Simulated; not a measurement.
# Monolayer HfBrCl (1H type, a generated structure): what a tunnelling microscope would see

The task: relax monolayer HfBrCl (1H type, a generated structure) and compute the vacuum tail of its states by energy, as an STM tip samples it.

Program: an electronic-structure code. Level of theory: DFT PBE+D3(BJ), scalar-relativistic, plane waves, PAW. These are calculated values, not measurements.

### Step 1. The structure to begin with

The structure is trigonal, space group P3m1 (No. 156). The conventional cell has a = 3.677 Å, b = 3.677 Å, c = 20.452 Å, α = 90.00°, β = 90.00°, γ = 120.00°. Hf (site symmetry 3m) is surrounded by 3 Cl at 2.74 Å and 3 Br at 2.74 Å. Cl (site symmetry 3m) has 3 Hf at 2.74 Å as nearest neighbours. Br (site symmetry 3m) has 3 Hf at 2.74 Å as nearest neighbours.

Coordinates:

```xyz
3
Lattice="3.6773 0.0000 0.0000 -1.8386 3.1846 0.0000 0.0000 0.0000 20.4523" Properties=species:S:1:pos:R:3 pbc="T T T"
Hf    0.0000    0.0000   10.2262
Cl    0.0000    2.1231   11.9523
Br    0.0000    2.1231    8.5000
```

Free-standing sheet.

### Step 2. Relaxing the sheet and its cell in the plane

The input, input.yaml:

```yaml
crystal:
  lattice:
    - [3.67727, 0.0, 0.0]
    - [-1.838635, 3.18460924, 0.0]
    - [0.0, 0.0, 20.4523012444]
  atoms:
    - { symbol: Hf, position: [0.0, 0.0, 0.5] }
    - { symbol: Cl, position: [0.33333333, 0.66666667, 0.584398846] }
    - { symbol: Br, position: [0.33333333, 0.66666667, 0.415601154] }
basis:
  ecutwfc: 420.0
  fft_grid_basis: typed
kpoints:
  mp_grid: { grid: [12, 12, 1] }
hamiltonian:
  xc: pbe
  dispersion: d3bj
  pseudopotentials: { kind: paw }
scf:
  occupations: { method: gaussian, width: 0.05 }
output:
  forces: true
  eigenvalues: true
  stress: true
efield:
  axis: 3
  dipole_correction: true
  ramp_width: 0.04
relax:
  adjacent_minimum: "off"
  f_tol: 0.02
  max_steps: 60
  cell: { fix: [c, alpha, beta], stress_tol: 0.05 }
```

Started as:

```
dft run input.yaml --threads 1 --pin off --max-ram 2211MiB --backend cpu --events-out ev --progress --plain --runs-dir out
```

Output:

```text
Warning: RAYON_NUM_THREADS=1 ignored (pool sized by the plan → 1); use --threads N
Engine: dft, aarch64-unknown-linux-gnu
Pseudopotentials: kind: paw
Pseudopotential: Hf, paw, valence charge 26, recommended cutoff 420 eV (normal), Hf.paw
Pseudopotential: Cl, paw, valence charge 7, recommended cutoff 420 eV (normal), Cl.paw
Pseudopotential: Br, paw, valence charge 7, recommended cutoff 420 eV (normal), Br.paw
Functional definition: PBE
  parameter kappa = 0.804
  parameter beta = 0.06672455060314922
  exchange = pbe_x(kappa = kappa, mu = beta*pi^2/3)
  correlation = pbe_c(beta = beta)
Crystal: 3 atoms, lattice volume = 239.510 Å³
Basis set: ecut = 420 eV, 4677 PW (Γ), exchange–correlation on 50×50×288 points (8 copies of the dense FFT grid, shifted against one another)
Bands: 24, of which v1, the nominal top of the filled ones, is band 20 counted from 1 (19 counted from 0)
Symmetry: 6 space group operations
Space group: P3m1 (ITA 156), of the structure as read, at distance tolerance 6.2e-5 Å
k-points: 19 of 144 (time reversal used)
Non-local potential: Hf, projectors of the file, l = 0: 3, l = 1: 2, l = 2: 2, l = 3: 3
Non-local potential: Cl, projectors of the file, l = 0: 2, l = 1: 2, l = 2: 2
Non-local potential: Br, projectors of the file, l = 0: 2, l = 1: 2, l = 2: 2
PAW form: soft (Blöchl's): semilocal exchange-correlation on the pseudo side does not see the compensation charge
PAW one-centre angular grid: Hf, 590 points (default); XC on 64 Gauss nodes
PAW one-centre angular grid: Cl, 110 points (default); XC on 64 Gauss nodes
PAW one-centre angular grid: Br, 110 points (default); XC on 64 Gauss nodes
Initial density: superposition of atomic densities (neutral atoms: chi_scale 0, normalization atom), corrected by the library's trained network
Initial wavefunctions: pseudopotential atomic-orbital guess
Functional: x = pbe(κ = 0.804, μ = 0.2195149727645171), c = pbe(β = 0.06672455060314922)
SCF iter   1: F=—  HF=-19588.226132 eV  |F-HF|=—  |Δ(HF+E_count)|=         —  Δρ=2.23e-3  dr2=2.60e-2  ethr=1.77e-3  p=-0.078 e·Å  D=-5.87e-2 V/Å  ΔV_dip=1.20 eV  dr2_dipole=5.66e-3  V_vac-E_F(+/−)=3.91/2.71 eV  ⟨swp⟩=7.5  Hψ=2284  notcnv=0
efield: sawtooth ramp at fractional position 0.9800 (placed from the atoms, in the widest stretch of the axis that holds none; the zero of the levels goes with the place), width 0.0400; the density the first Hamiltonian is built on has a dipole p = -0.078 e·Å; the dipole correction subtracts the counter field D = -5.87e-2 V/Å, which shifts the + side's vacuum level by +1.20 eV against the − side's; the planar-averaged density in the ramp window peaks in size at 1.3e-5 e/Å³
preconditioner: auto → Resta (q_TF=auto, 2.025 Å⁻¹)  ε∞=2.2  [insulator: Δε(μ)=0.819 eV  Ē_g=12.237 eV  σ=0.050 eV  W_gap=1.00  n_scr=30 (ndim 8)  ℏωp=13.6 eV  f_vac=0.677  D(μ)=0.00/eV (n_scr^D=0)  ε∞_Penn≈2.2  vacuum switching on, ρ_ref=1.1e-2 e/Å³]
SCF iter   2: F=—  HF=-19588.224890 eV  |F-HF|=—  |Δ(HF+E_count)|=   1.24e-3  Δρ=1.22e-3  dr2=6.82e-3  ethr=6.49e-5  p=-0.044 e·Å  D=-3.30e-2 V/Å  ΔV_dip=0.68 eV  dr2_dipole=6.06e-4  V_vac-E_F(+/−)=3.71/3.04 eV  ⟨swp⟩=2.5  Hψ=989  notcnv=0
SCF iter   3: F=—  HF=-19588.225130 eV  |F-HF|=—  |Δ(HF+E_count)|=   2.40e-4  Δρ=6.23e-4  dr2=1.01e-3  ethr=1.71e-5  p=-0.050 e·Å  D=-3.74e-2 V/Å  ΔV_dip=0.76 eV  dr2_dipole=1.51e-4  V_vac-E_F(+/−)=3.74/2.98 eV  ⟨swp⟩=2.0  Hψ=632  notcnv=0
SCF iter   4: F=—  HF=-19588.225677 eV  |F-HF|=—  |Δ(HF+E_count)|=   5.47e-4  Δρ=2.78e-4  dr2=2.32e-4  ethr=2.52e-6  p=-0.045 e·Å  D=-3.37e-2 V/Å  ΔV_dip=0.69 eV  dr2_dipole=1.22e-5  V_vac-E_F(+/−)=3.70/3.01 eV  ⟨swp⟩=2.0  Hψ=604  notcnv=0
SCF iter   5: F=—  HF=-19588.225839 eV  |F-HF|=—  |Δ(HF+E_count)|=   1.62e-4  Δρ=7.90e-5  dr2=1.54e-5  ethr=5.81e-7  p=-0.042 e·Å  D=-3.21e-2 V/Å  ΔV_dip=0.66 eV  dr2_dipole=1.12e-6  V_vac-E_F(+/−)=3.69/3.03 eV  ⟨swp⟩=2.1  Hψ=734  notcnv=0
SCF iter   6: F=—  HF=-19588.225935 eV  |F-HF|=—  |Δ(HF+E_count)|=   9.66e-5  Δρ=1.63e-5  dr2=7.94e-7  ethr=3.84e-8  p=-0.042 e·Å  D=-3.16e-2 V/Å  ΔV_dip=0.65 eV  dr2_dipole=2.26e-10  V_vac-E_F(+/−)=3.68/3.04 eV  ⟨swp⟩=2.5  Hψ=844  notcnv=0
SCF iter   7: F=-19588.225936 eV  HF=-19588.225936 eV  |F-HF|=2.46e-8  |Δ(HF+E_count)|=   3.50e-7  Δρ=5.27e-6  dr2=8.01e-8  ethr=2.50e-10  p=-0.042 e·Å  D=-3.15e-2 V/Å  ΔV_dip=0.64 eV  dr2_dipole=2.05e-9  V_vac-E_F(+/−)=3.68/3.04 eV  ⟨swp⟩=8.1  Hψ=2523  notcnv=0
SCF 1 converged in 7 iterations: F = -19588.225936 eV  dr2 = 8.01e-8
relax step   1: F+E_penalty+E_count = -19588.22593580 eV  Δ(F+E_penalty+E_count) = +0.000e0 eV  max|allowed force component| = 1.044e0 eV/Å  Δτ_max = 0.0000 Å  P = -2.411 GPa  Ω = 239.510 Å³  fix = [c, alpha, beta]  reactions: c -0.695 GPa  (7 SCF iters, dr2 threshold 1.00e-7 eV, accepted)
[... 17 lines left out ...]
relax step   2: F+E_penalty+E_count = -19588.58683242 eV  Δ(F+E_penalty+E_count) = -3.609e-1 eV  max|allowed force component| = 9.561e-1 eV/Å  Δτ_max = 0.0948 Å  P = -0.723 GPa  Ω = 216.529 Å³  energy of the carried Pulay correction = +7.056e-4 eV  fix = [c, alpha, beta]  reactions: c +0.254 GPa  (9 SCF iters, dr2 threshold 3.00e-7 eV, accepted)
[... 14 lines left out ...]
relax step   3: F+E_penalty+E_count = -19588.65355396 eV  Δ(F+E_penalty+E_count) = -6.672e-2 eV  max|allowed force component| = 3.600e-1 eV/Å  Δτ_max = 0.1151 Å  P = +0.600 GPa  Ω = 197.210 Å³  energy of the carried Pulay correction = +1.356e-3 eV  fix = [c, alpha, beta]  reactions: c -0.047 GPa  (8 SCF iters, dr2 threshold 3.00e-7 eV, accepted)
[... 13 lines left out ...]
relax step   4: F+E_penalty+E_count = -19588.67607599 eV  Δ(F+E_penalty+E_count) = -2.252e-2 eV  max|allowed force component| = 1.900e-2 eV/Å  Δτ_max = 0.0320 Å  P = -0.028 GPa  Ω = 203.814 Å³  energy of the carried Pulay correction = +1.128e-3 eV  fix = [c, alpha, beta]  reactions: c -0.053 GPa  (7 SCF iters, dr2 threshold 3.00e-7 eV, accepted)
[... 14 lines left out ...]
relax step   5: F+E_penalty+E_count = -19588.67495860 eV  Δ(F+E_penalty+E_count) = +1.117e-3 eV  max|allowed force component| = 1.883e-2 eV/Å  Δτ_max = 0.0000 Å  P = -0.028 GPa  Ω = 203.814 Å³  fix = [c, alpha, beta]  reactions: c -0.053 GPa  stress off target by 1.57e-2 GPa on what of the cell is left free  SCF on the basis re-selected at this cell (its energy is not comparable with the rows above)  (8 SCF iters)
basis re-selected at this cell: Δ(F+E_penalty+E_count) = +1.117e-3 eV, ΔP = -0.000 GPa vs the last step (what re-selecting the basis moved, of the pressure what is left beyond the Pulay correction that the steps carried, after the strain that the cell walked since its last selection, with what the two solves' SCF thresholds leave and, on support functions, any second-order correction that the steps lacked; it is no measure of the basis error at this ecutwfc). The dense FFT grid was sized anew with the basis: this SCF ran on 24×24×144 points, the steps before it on 25×25×144, so part of this shift can come from that change (see relax.cell in the input reference). This SCF's stress stands 1.57e-2 GPa from its target on what of the cell is left free (relax.cell.stress_tol is 5.00e-2 GPa) and its largest allowed force component is 1.88e-2 eV/Å (relax.f_tol is 2.00e-2 eV/Å): within both
SCF converged after 8 iterations
Free energy (F): -19588.674959 eV
Harris-Foulkes:  -19588.674959 eV  (|F-HF|=1.16e-10)
Internal energy: -19588.674959 eV  (E = F + TS)
E sigma→0 (E₀):  -19588.674959 eV
Fermi energy:    1.970348 eV
Dipole field:    D = -0.018176 V/Å  (p = -0.020472 e·Å, saw-weighted, corrected)
Work function:   Φ+ = 3.2808 eV   Φ− = 2.9091 eV
Levels:          The Fermi level and band energies are counted from a zero that moves with the ramp; work functions are not
--- Per-component energies (eV) ---
  E_band       = -575.141044
  E_kinetic    = 718.806783
  E_local      = -38262.034891  (includes V_loc(G=0)·N_el)
  E_nonlocal   = -1145.963691
  E_hartree    = 18593.544529
  E_xc         = -671.545136
  E_vxc        = -492.020246  (∫ρ·V_xc dr)
  E_paw        = -9831.803797  (= ΣΔE_a)
  E_vpaw       = 1418.962817  (= ΣTr[D̂ρ^β])
  E_aug_tail   = 0.000088  (compensation charges beyond the density's cutoff)
  E_efield     = 0.000186  (sawtooth field / dipole correction)
  E_vefield    = 0.019296  (∫n·V_field dr)
  E_ewald      = 11011.033045
  E_disp       = -0.712075  (pairwise vdW)
  E_smearing   = -0.000000  (= −TS)
  E_closure    = 0.000000  (closes the sum)
  Σ components = -19588.674959   (vs F -19588.674959, Δ=0.00e0)
--- Forces (eV/Å), atoms counted from 1 ---
  atom   1  Hf    -0.00000000     0.00000000    -0.00312768
  atom   2  Cl     0.00000000    -0.00000000    -0.01569885
  atom   3  Br    -0.00000000     0.00000000     0.01882680
  max |Σ_I F_I| component: 2.80e-7 eV/Å
--- Stress (GPa, compression-positive) ---
       -0.015670       0.000000      -0.000000
        0.000000      -0.015670      -0.000000
       -0.000000      -0.000000      -0.052948
  P = ⅓ Tr σ = -0.0281 GPa (-0.281 kbar)
--- Band table (eV; the first three rows and the last of 19) ---
  k-point 0: bands = ["-61.3925", "-30.2838", "-29.8588", "-29.8588", "-16.6184", "-16.0184", "-11.3798", "-11.3798", "-11.3624", "-11.3546", "-11.3546", "-11.3325", "-11.2824", "-6.2248", "-3.8767", "-3.1772", "-3.1772", "-1.8830", "-1.8830", "0.6046", "2.8678", "2.8678", "3.2666", "3.7837"]
  k-point 1: bands = ["-61.3914", "-30.2784", "-29.8834", "-29.8643", "-16.5620", "-15.9877", "-11.3793", "-11.3784", "-11.3614", "-11.3560", "-11.3550", "-11.3301", "-11.2849", "-6.1250", "-3.9230", "-3.3898", "-3.2100", "-2.2418", "-1.9575", "0.6411", "2.7044", "2.9566", "3.6257", "3.6769"]
  k-point 2: bands = ["-61.3884", "-30.2639", "-29.9497", "-29.8791", "-16.4083", "-15.8978", "-11.3779", "-11.3748", "-11.3596", "-11.3578", "-11.3562", "-11.3237", "-11.2918", "-5.8548", "-4.2052", "-3.7872", "-3.3106", "-3.0151", "-2.1366", "0.6631", "2.4927", "3.2462", "3.6046", "4.1705"]
  k-point 18: bands = ["-61.3740", "-30.1936", "-30.1253", "-30.0827", "-15.7617", "-15.2295", "-11.3710", "-11.3644", "-11.3556", "-11.3505", "-11.3449", "-11.3249", "-11.2969", "-5.4498", "-5.4494", "-4.7550", "-4.6078", "-4.4027", "-3.7289", "1.5063", "3.7080", "4.0154", "4.3500", "5.6112"]
--- Relaxed structure (4 steps of the walk, 4 accepted, 1 SCFs on fresh bases) ---
  F+E_penalty+E_count = -19588.67495860 eV   max|allowed force component| = 1.883e-2 eV/Å   (the final SCF, on the basis selected at the relaxed cell)
  cell:  # Å, volume = 203.8142 Å³
    - [3.3921952942292863, -2.1099766952043566e-17, -9.307702787430208e-127]
    - [-1.6960976471146432, 2.9377272994005903, -2.2714584147947363e-127]
    - [-5.1767735629823087e-126, -4.447595036514422e-126, 20.4523012444]
  atoms:
    - { symbol: Hf, position: [-3.7007434016308443e-17, -2.467162295326584e-17, 0.5026792226199309] }
    - { symbol: Cl, position: [0.3333333333333335, 0.6666666666666669, 0.586483653302131] }
    - { symbol: Br, position: [0.3333333333333335, 0.6666666666666669, 0.41083712407793793] }
```

Run time: 1.8 min. Hardware: 1 thread of Arm Neoverse N1, shared host; peak memory 0.46 GiB.

The steps of the relaxation:

| step | E - E(step 1) (eV/cell) | largest force component (eV/Å) |
| --- | --- | --- |
| 1 | 0.0000 | 1.0438 |
| 2 | -0.3609 | 0.9561 |
| 3 | -0.4276 | 0.3600 |
| 4 | -0.4501 | 0.0190 |
| 5 | -0.4490 | 0.0188 |

Step 1 is the start. Step 5 repeats the geometry before it on a plane-wave basis chosen anew for that cell, so its energy need not be comparable with the rows above.


|  | before | after | change |
| --- | --- | --- | --- |
| a (Å) | 3.677 | 3.392 | -7.8 % |
| b (Å) | 3.677 | 3.392 | -7.8 % |
| γ (°) | 120.00 | 120.00 | +0.0 % |
| thickness between outer atoms (Å) | 3.452 | 3.592 | +4.1 % |

A dipole layer in the vacuum cancels the field that periodic copies would set up if the slab's two faces differ.

Read from this run: gap on the mesh 0.93 eV; dipole along +c -0.020 e·Å per cell.

### Step 3. The cell for the images

Clean surface before relaxation. Its planes from the bottom up:

| plane | atoms per cell | height over the lowest (Å) |
| --- | --- | --- |
| 1 | Br | 0.00 |
| 2 | Hf | 1.88 |
| 3 | Cl | 3.59 |

(Part 1 of 2 ends here.)
